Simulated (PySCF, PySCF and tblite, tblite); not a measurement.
**C6H10O2: a path driven as rotation about a bond, and NMR exchange**

Aim: the barrier and rate of rotation about a bond in C6H10O2 (`CC(=O)/C(C)=C(\C)O`), and what it does to NMR lines.

Computed with tblite 0.8.0 (tight binding) and PySCF 2.14.0 (DFT, with response routines of our own); each step states its level. Atoms count from 0 throughout.

## (1) The starting structure

18 atoms, charge 0, multiplicity 1; geometry from: force field or distance geometry start.

Bonds of the start (Å): C0–C1 1.52, C0–H10 1.10, C0–H8 1.09, C0–H9 1.09, C1–C3 1.49, C1–O2 1.22, C3–C4 1.51, C3–C5 1.35, C4–H11 1.09, C4–H12 1.10, C4–H13 1.09, C5–C6 1.51, C5–O7 1.37, C6–H14 1.09, C6–H15 1.09, C6–H16 1.09, O7–H17 0.96.

## (2) GFN2-xTB relaxation, start minimum

Job settings and geometry (Å):

```
{"job": {"xc": "GFN2-xTB", "basis": "xTB", "kind": "relax"}, "charge": 0, "multiplicity": 1}
C      2.053500    -0.294400     0.942300
C      1.185600     0.400000    -0.097900
O      1.685500     0.963500    -1.057900
C     -0.288600     0.405500     0.122100
C     -0.729100     1.225800     1.304700
C     -1.068400    -0.314400    -0.715700
C     -0.562500    -1.171100    -1.846300
O     -2.437300    -0.335800    -0.614500
H      2.816600    -0.886900     0.437200
H      2.509900     0.457600     1.588700
H      1.443200    -0.972100     1.555400
H     -0.521900     2.282200     1.108800
H     -1.799800     1.134000     1.524700
H     -0.191200     0.931300     2.204700
H     -1.041500    -2.151700    -1.795000
H      0.514000    -1.340500    -1.810700
H     -0.820100    -0.712100    -2.799200
H     -2.756500     0.385400    -0.063000
```

The run is started by

```bash
$ OMP_NUM_THREADS=1 python ens_run.py task.json out
```

The driver reads the study from task.json and runs its stages one after another.

The program printed:

```text
step      E/eV     max force
  0    -708.72009    1.116
  1    -708.73931    1.152
  2    -708.75584    0.308
  3    -708.76407    0.300
  4    -708.77118    0.324
  5    -708.77385    0.150
  6    -708.77665    0.186
  7    -708.77899    0.223
  8    -708.78062    0.119
  9    -708.78175    0.072
 10    -708.78305    0.157
 11    -708.78454    0.219
 12    -708.78599    0.181
 13    -708.78717    0.084
 14    -708.78817    0.087
 15    -708.78925    0.157
 16    -708.79051    0.176
 17    -708.79189    0.128
 18    -708.79338    0.151
 19    -708.79508    0.194
 20    -708.79714    0.184
 21    -708.79954    0.193
 22    -708.80210    0.134
 23    -708.80467    0.126
 24    -708.80751    0.157
 25    -708.81089    0.185
 26    -708.81474    0.214
 27    -708.81847    0.302
 28    -708.82026    0.400
 29    -708.82576    0.245
 30    -708.83084    0.365
 31    -708.83665    0.310
 32    -708.84319    0.408
 33    -708.84889    0.379
 34    -708.85156    0.450
 35    -708.85799    0.240
 36    -708.86265    0.268
 37    -708.87134    0.289
 38    -708.87650    0.212
 39    -708.88071    0.233
 40    -708.88435    0.217
 41    -708.88748    0.179
 42    -708.89086    0.136
 43    -708.89471    0.182
 44    -708.89847    0.227
 45    -708.90168    0.194
 46    -708.90474    0.205
 47    -708.90810    0.188
 48    -708.91223    0.151
 49    -708.91559    0.226
 50    -708.91786    0.229
 51    -708.91991    0.205
 52    -708.92212    0.127
 53    -708.92428    0.129
 54    -708.92651    0.141
 55    -708.92869    0.119
 56    -708.93101    0.099
 57    -708.93306    0.101
 58    -708.93527    0.130
 59    -708.93720    0.136
 60    -708.93990    0.117
 61    -708.94250    0.184
 62    -708.94538    0.151
 63    -708.94799    0.221
 64    -708.95220    0.136
 65    -708.95718    0.162
 66    -708.96206    0.179
 67    -708.96615    0.159
 68    -708.96815    0.107
 69    -708.96896    0.315
 70    -708.97014    0.226
 71    -708.97141    0.081
 72    -708.97270    0.146
 73    -708.97446    0.149
 74    -708.97641    0.100
 75    -708.97777    0.079
 76    -708.97867    0.076
 77    -708.97945    0.087
 78    -708.98024    0.071
 79    -708.98098    0.052
 80    -708.98152    0.064
 81    -708.98181    0.033
 82    -708.98198    0.057
 83    -708.98213    0.045
 84    -708.98236    0.044
 85    -708.98264    0.051
 86    -708.98295    0.067
 87    -708.98328    0.085
 88    -708.98363    0.093
 89    -708.98404    0.085
 90    -708.98454    0.064
 91    -708.98518    0.069
 92    -708.98603    0.065
 93    -708.98711    0.078
 94    -708.98850    0.161
 95    -708.98331    0.614
 96    -708.99092    0.199
 97    -708.99214    0.150
 98    -708.99446    0.274
 99    -708.99610    0.066
100    -708.99663    0.063
101    -708.99785    0.061
102    -708.99822    0.053
103    -708.99888    0.050
104    -708.99946    0.056
105    -708.99980    0.033
106    -708.99996    0.026
107    -709.00005    0.024
108    -709.00014    0.022
109    -709.00024    0.022
110    -709.00035    0.028
111    -709.00050    0.031
112    -709.00071    0.033
113    -709.00104    0.041
114    -709.00157    0.058
115    -709.00242    0.075
116    -709.00377    0.100
117    -709.00548    0.107
118    -709.00742    0.109
119    -709.00934    0.170
120    -709.00664    0.242
121    -709.01160    0.125
122    -709.01257    0.095
123    -709.01522    0.127
124    -709.01673    0.111
125    -709.01726    0.319
126    -709.02167    0.150
127    -709.02341    0.128
128    -709.02422    0.209
129    -709.02517    0.078
130    -709.02555    0.067
131    -709.02620    0.071
132    -709.02663    0.056
133    -709.02711    0.061
134    -709.02770    0.055
135    -709.02814    0.072
136    -709.02871    0.047
137    -709.02916    0.067
138    -709.02970    0.071
139    -709.03004    0.050
140    -709.03031    0.038
141    -709.03047    0.042
142    -709.03062    0.039
143    -709.03072    0.026
144    -709.03080    0.029
145    -709.03086    0.022
146    -709.03093    0.014
147    -709.03096    0.011
148    -709.03099    0.010
149    -709.03101    0.010
150    -709.03104    0.010
151    -709.03106    0.010
152    -709.03108    0.012
153    -709.03109    0.009
154    -709.03111    0.008
155    -709.03112    0.008
156    -709.03113    0.013
157    -709.03114    0.020
158    -709.03117    0.022
159    -709.03120    0.017
160    -709.03123    0.011
161    -709.03126    0.011
162    -709.03128    0.013
163    -709.03130    0.011
164    -709.03133    0.011
165    -709.03135    0.011
166    -709.03137    0.011
167    -709.03139    0.013
168    -709.03141    0.011
169    -709.03143    0.010
170    -709.03145    0.009
171    -709.03147    0.011
172    -709.03148    0.010
173    -709.03150    0.008
174    -709.03151    0.007
175    -709.03152    0.007
176    -709.03153    0.008
177    -709.03153    0.006
178    -709.03154    0.006
179    -709.03155    0.006
180    -709.03155    0.007
181    -709.03156    0.006
182    -709.03157    0.006
183    -709.03157    0.004
184    -709.03157    0.005
185    -709.03158    0.005
186    -709.03158    0.006
187    -709.03159    0.007
188    -709.03160    0.009
189    -709.03161    0.010
190    -709.03163    0.012
191    -709.03165    0.011
192    -709.03167    0.012
193    -709.03169    0.013
194    -709.03172    0.015
195    -709.03176    0.017
196    -709.03180    0.020
197    -709.03183    0.015
198    -709.03186    0.009
199    -709.03187    0.008
200    -709.03188    0.007
201    -709.03188    0.008
202    -709.03189    0.006
203    -709.03189    0.004
204    -709.03190    0.003
```

Relaxing gained 0.312 eV and moved the atoms by 0.81 Å on average (rms).

## (3) Relaxed scan, rotation

Job settings and geometry (Å):

```
{"job": {"xc": "GFN2-xTB", "basis": "xTB", "coordinate": [["t", [0, 1, 3, 4], 0.25], ["t", [0, 1, 3, 5], 0.25], ["t", [2, 1, 3, 4], 0.25], ["t", [2, 1, 3, 5], 0.25]], "kind": "drive"}, "charge": 0, "multiplicity": 1}
C      2.122755     0.088370     1.158296
C      1.179163    -0.374072     0.065332
O      1.599916    -1.069205    -0.842312
C     -0.209777     0.072969     0.154121
C     -0.688508     0.828816     1.373167
C     -1.063668    -0.147709    -0.879233
C     -0.749484    -0.901885    -2.124238
O     -2.328601     0.322198    -0.889035
H      3.137590    -0.172355     0.868821
H      2.051802     1.162474     1.308565
H      1.890726    -0.417359     2.093739
H     -0.683999     1.907366     1.201063
H     -1.700293     0.525713     1.649958
H     -0.056835     0.625710     2.230441
H     -0.510431    -1.936581    -1.888878
H      0.127626    -0.483674    -2.613185
H     -1.609955    -0.858382    -2.786977
H     -2.516784     0.833923    -0.091302
```

The program printed:

```text
point  coordinate     E/eV
  0     97.600     -709.01855
  1    112.400     -709.00233
  2    127.100     -708.95468
  3    142.000     -708.87844
  4    157.200     -708.80577
  5    172.500     -708.76190
  6    187.900     -708.76063
  7    203.100     -708.80082
  8    218.000     -708.85266
  9    233.000     -708.89284
 10    247.800     -708.91549
 11    262.700     -708.91968
```

The highest point is number 6, 5.9 kcal/mol above the first.

## (4) Nudged elastic band, leg 1

Changed since step 3:

```diff
@@ -1,2 +1,2 @@
-{"job": {"xc": "GFN2-xTB", "basis": "xTB", "coordinate": [["t", [0, 1, 3, 4], 0.25], ["t", [0, 1, 3, 5], 0.25], ["t", [2, 1, 3, 4], 0.25], ["t", [2, 1, 3, 5], 0.25]], "kind": "drive"}, "charge": 0, "multiplicity": 1}
+{"job": {"xc": "GFN2-xTB", "basis": "xTB", "kind": "neb"}, "charge": 0, "multiplicity": 1}
 C      2.122755     0.088370     1.158296
```

The program printed:

```text
image   E - E0 / eV
  0       0.0000
  1       0.0337
  2       0.1775
  3       0.2785
  4       0.2063
  5       0.1374
  6       0.1103
```

The highest point is number 3, 6.4 kcal/mol above the first.

## (5) Saddle search, leg 1

Job settings and geometry (Å):

```
{"job": {"xc": "GFN2-xTB", "basis": "xTB", "kind": "saddle"}, "charge": 0, "multiplicity": 1}
C      1.879732    -0.718043     0.888398
C      1.280394     0.403103     0.066113
O      1.959905     1.207936    -0.518049
C     -0.212892     0.486526     0.122790
C     -0.735099     1.454574     1.159469
C     -1.001500    -0.212256    -0.694982
C     -0.514701    -1.120739    -1.782081
O     -2.364758    -0.148698    -0.650364
H      2.661047    -1.217012     0.320067
H      2.350410    -0.277219     1.766699
H      1.125749    -1.431007     1.207273
H     -1.224889     2.306416     0.685123
H     -1.443376     0.970631     1.834386
H      0.089116     1.837436     1.755555
H      0.386608    -1.648231    -1.484685
H     -0.293006    -0.540000    -2.676738
H     -1.298954    -1.833375    -2.024403
H     -2.643785     0.479956     0.025427
```

The program printed:

```text
step      E/eV     max force
  0    -708.75343   0.0302
  1    -708.75850   0.1483
  2    -708.75599   0.0306
  3    -708.75826   0.0410
  4    -708.76042   0.0458
  5    -708.76229   0.0822
  6    -708.76466   0.0541
  7    -708.76749   0.0944
  8    -708.77013   0.1217
  9    -708.77258   0.1539
 10    -708.77429   0.1232
 11    -708.77808   0.1081
 12    -708.77913   0.2658
 13    -708.78005   0.0630
 14    -708.78225   0.0937
 15    -708.78439   0.1016
 16    -708.78699   0.0426
 17    -708.78925   0.1436
 18    -708.78809   0.0276
 19    -708.78961   0.0453
 20    -708.79100   0.0762
 21    -708.79246   0.0564
 22    -708.79411   0.1039
 23    -708.79323   0.0316
 24    -708.79413   0.0415
 25    -708.79504   0.0472
 26    -708.79586   0.0340
 27    -708.79700   0.0623
 28    -708.79786   0.0534
 29    -708.79731   0.1909
 30    -708.79841   0.0416
 31    -708.79883   0.0226
 32    -708.79899   0.0877
 33    -708.79907   0.0124
 34    -708.79932   0.0241
 35    -708.79948   0.0258
 36    -708.79958   0.0066
 37    -708.79959   0.0049
 38    -708.79959   0.0010
lowest wavenumbers (cm-1): -61.9 71.8 91.6 115.9 130.0 159.0
```

Point group C1; 1 imaginary mode, 62i cm⁻¹, carried by O2, C0, C4. Steps downhill from it reached both ends.

## (6) Shieldings, start: CAM-B3LYP/pcSseg-1

Job settings and geometry (Å):

```
{"job": {"kind": "nmr", "xc": "CAM-B3LYP", "basis": "pcSseg-1", "pop": false}, "charge": 0, "multiplicity": 1}
C      2.122755     0.088370     1.158296
C      1.179163    -0.374072     0.065332
O      1.599916    -1.069205    -0.842312
C     -0.209777     0.072969     0.154121
C     -0.688508     0.828816     1.373167
C     -1.063668    -0.147709    -0.879233
C     -0.749484    -0.901885    -2.124238
O     -2.328601     0.322198    -0.889035
H      3.137590    -0.172355     0.868821
H      2.051802     1.162474     1.308565
H      1.890726    -0.417359     2.093739
H     -0.683999     1.907366     1.201063
H     -1.700293     0.525713     1.649958
H     -0.056835     0.625710     2.230441
H     -0.510431    -1.936581    -1.888878
H      0.127626    -0.483674    -2.613185
H     -1.609955    -0.858382    -2.786977
H     -2.516784     0.833923    -0.091302
```

The program printed:

```text
coarse grid: 14888 points
cycle   1  E = -384.5847342186  dE =  1.392e+00  |g| = 1.013e+00  |ddm| = 3.794e+00
cycle   2  E = -384.3169268644  dE =  2.678e-01  |g| = 1.606e+00  |ddm| = 2.943e+00
cycle   3  E = -384.7811273749  dE = -4.642e-01  |g| = 1.746e-01  |ddm| = 2.136e+00
cycle   4  E = -384.7865437078  dE = -5.416e-03  |g| = 7.464e-02  |ddm| = 1.834e-01
cycle   5  E = -384.7875590236  dE = -1.015e-03  |g| = 1.830e-02  |ddm| = 7.348e-02
cycle   6  E = -384.7876333635  dE = -7.434e-05  |g| = 5.454e-03  |ddm| = 1.989e-02
cycle   7  E = -384.7876416692  dE = -8.306e-06  |g| = 1.853e-03  |ddm| = 9.848e-03
final grid: 143384 points
cycle   8  E = -384.8739448710  dE = -4.021e-05  |g| = 5.092e-03  |ddm| = 2.337e-02
cycle   9  E = -384.8739425631  dE =  2.308e-06  |g| = 6.307e-03  |ddm| = 9.007e-03
cycle  10  E = -384.8739505827  dE = -8.020e-06  |g| = 1.185e-03  |ddm| = 6.057e-03
cycle  11  E = -384.8739508318  dE = -2.491e-07  |g| = 1.962e-04  |ddm| = 9.931e-04
cycle  12  E = -384.8739508405  dE = -8.641e-09  |g| = 1.202e-04  |ddm| = 4.138e-04
cycle  13  E = -384.8739508436  dE = -3.120e-09  |g| = 3.007e-05  |ddm| = 1.092e-04
cycle  14  E = -384.8739508439  dE = -3.158e-10  |g| = 8.804e-06  |ddm| = 7.270e-05
converged SCF energy = -384.8739508439

GIAO shielding tensors (ppm)
atom      isotropic    diamagn.    paramagn.     s11        s22        s33       span
  0 C      151.607     253.122    -101.515    132.895    140.652    181.273     48.378
  1 C      -19.953     245.280    -265.233   -103.650    -52.699     96.490    200.140
  2 O     -295.215     405.762    -700.977   -879.668   -345.690    339.714   1219.382
  3 C       76.675     270.329    -193.654    -12.353    100.257    142.121    154.474
  4 C      172.958     247.482     -74.524    165.028    171.348    182.498     17.471
  5 C        2.647     255.661    -253.015   -109.621     11.133    106.427    216.048
  6 C      159.208     246.605     -87.397    149.253    150.315    178.057     28.803
  7 O      178.050     390.335    -212.285    119.211    172.620    242.319    123.108
  8 H       29.684      29.381       0.303     26.196     28.292     34.565      8.369
  9 H       29.573      31.581      -2.007     25.776     30.500     32.444      6.668
 10 H       29.362      30.737      -1.375     25.773     29.445     32.867      7.095
 11 H       29.957      31.151      -1.194     26.266     27.212     36.392     10.126
 12 H       30.229      32.103      -1.875     25.657     29.831     35.198      9.541
 13 H       29.614      31.985      -2.371     24.619     29.191     35.031     10.412
 14 H       29.017      29.960      -0.943     25.102     27.672     34.277      9.175
 15 H       28.900      30.277      -1.378     24.989     28.323     33.387      8.399
 16 H       29.860      28.042       1.817     25.057     29.502     35.020      9.963
 17 H       26.632      35.175      -8.543     18.089     27.445     34.361     16.272
```

It took 29 s on 1 thread of Intel Xeon 6975P-C, shared host; peak memory 0.95 GiB.

In short: HOMO -7.96 eV, LUMO 0.34 eV; dipole 3.51 D.

(Continued in part 2 of 3.)
